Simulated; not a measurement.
# BeGaH3: a trial structure relaxed

Where does this trial cell of BeGaH3 go when cell and atoms are let free?

Method: DFT PBE, scalar-relativistic, plane waves, PAW.

**1. The structure to begin with**

It takes space group I4mm (No. 107, tetragonal). Conventional cell: a = 4.036 Å, b = 4.036 Å, c = 5.924 Å, α = 90.00°, β = 90.00°, γ = 90.00°. Around Be (site symmetry 4mm) lie 5 H at 1.64 to 2.08 Å and 1 Ga at 1.73 Å. Ga (site symmetry 4mm) is surrounded by 1 Be at 1.73 Å and 4 H at 2.14 Å. H (site symmetry 2mm) has 2 Be at 2.08 Å and 2 Ga at 2.14 Å in its first shell of neighbours. H (site symmetry 4mm) is surrounded by 1 Be at 1.64 Å.

As a file:

```cif
data_structure
_symmetry_space_group_name_H-M 'P 1'
_symmetry_Int_Tables_number 1
_cell_length_a 4.1130
_cell_length_b 4.1130
_cell_length_c 4.1130
_cell_angle_alpha 121.241
_cell_angle_beta 121.241
_cell_angle_gamma 87.864
_cell_volume 48.24
loop_
_atom_site_label
_atom_site_type_symbol
_atom_site_fract_x
_atom_site_fract_y
_atom_site_fract_z
_atom_site_occupancy
Be1 Be 0.75093 0.75093 0.00000 1
Ga1 Ga 0.45966 0.45966 0.00000 1
H1 H 0.33888 0.83888 0.50000 1
H2 H 0.83888 0.33888 0.50000 1
H3 H 0.02740 0.02740 0.00000 1
```

A structure generator made this guess: random cell by space group and Wyckoff sites (I4mm, No. 107). Its size is a rough estimate.

**2. The guess as it stands, on a coarse mesh**

input.yaml

```yaml
crystal:
  lattice:
    - [-2.01782983, 2.01782983, 2.96205653]
    - [2.01782983, -2.01782983, 2.96205653]
    - [2.01782983, 2.01782983, -2.96205653]
  atoms:
    - { symbol: Be, position: [0.75093267, 0.75093267, 0.0] }
    - { symbol: Ga, position: [0.4596572, 0.4596572, 0.0] }
    - { symbol: H, position: [0.33887503, 0.83887503, 0.5] }
    - { symbol: H, position: [0.83887503, 0.33887503, 0.5] }
    - { symbol: H, position: [0.02739617, 0.02739617, 0.0] }
basis:
  ecutwfc: 420
kpoints:
  mp_grid: { grid: [6, 6, 6] }
hamiltonian:
  xc: pbe
scf:
  occupations: { method: gaussian, width: 0.1 }
  lower_state_search: "off"
output:
  forces: true
  stress: true
  eigenvalues: true
```

Command:

```bash
> dft run input.yaml --threads 1 --pin off --max-ram 2560MiB --backend cpu --events-out ev --progress --plain --runs-dir out
```

The log of the run, cut to the lines that bear on the results:

```text
[...]
SCF converged after 7 iterations
Free energy (F): -3918.723993 eV
[...]
E sigma→0 (E₀):  -3918.722265 eV
Entropy (-TS):   -0.003456 eV (-0.691 meV/atom)
Fermi energy:    4.435715 eV
[...]
--- Forces (eV/Å), atoms counted from 1 ---
  atom   1  Be     0.00000000    -0.00000000    11.09352690
  atom   2  Ga    -0.00000000     0.00000000    -9.62723375
  atom   3  H     -0.00000000     0.00000000    -0.36785635
  atom   4  H     -0.00000000     0.00000000    -0.36785635
  atom   5  H     -0.00000000    -0.00000000    -0.73060914
[...]
--- Stress (GPa, compression-positive) ---
      -11.251863      -0.000000       0.000000
       -0.000000     -11.251863      -0.000000
        0.000000      -0.000000      37.536073
  P = ⅓ Tr σ = 5.0108 GPa (50.108 kbar)
--- Band table (eV; the first three rows and the last of 30) ---
  k-point 0: bands = ["-11.2741", "-11.0849", "-11.0849", "-10.9519", "-10.9132", "-5.7048", "2.7478", "3.4955", "5.9837", "7.6700", "7.6700", "7.8506", "7.8506", "8.1371"]
[...]
```

Run time: 3.9 s. Hardware: 1 thread of Intel Xeon at 2.50GHz (Skylake/Cascade Lake), shared host; peak memory 0.34 GiB.

The probe gives pressure 5.0 GPa, largest force 11.09 eV/Å, gap on this mesh none (metal). A guess like this is first relaxed loosely on the coarse mesh.

[end of part 1 of 3]
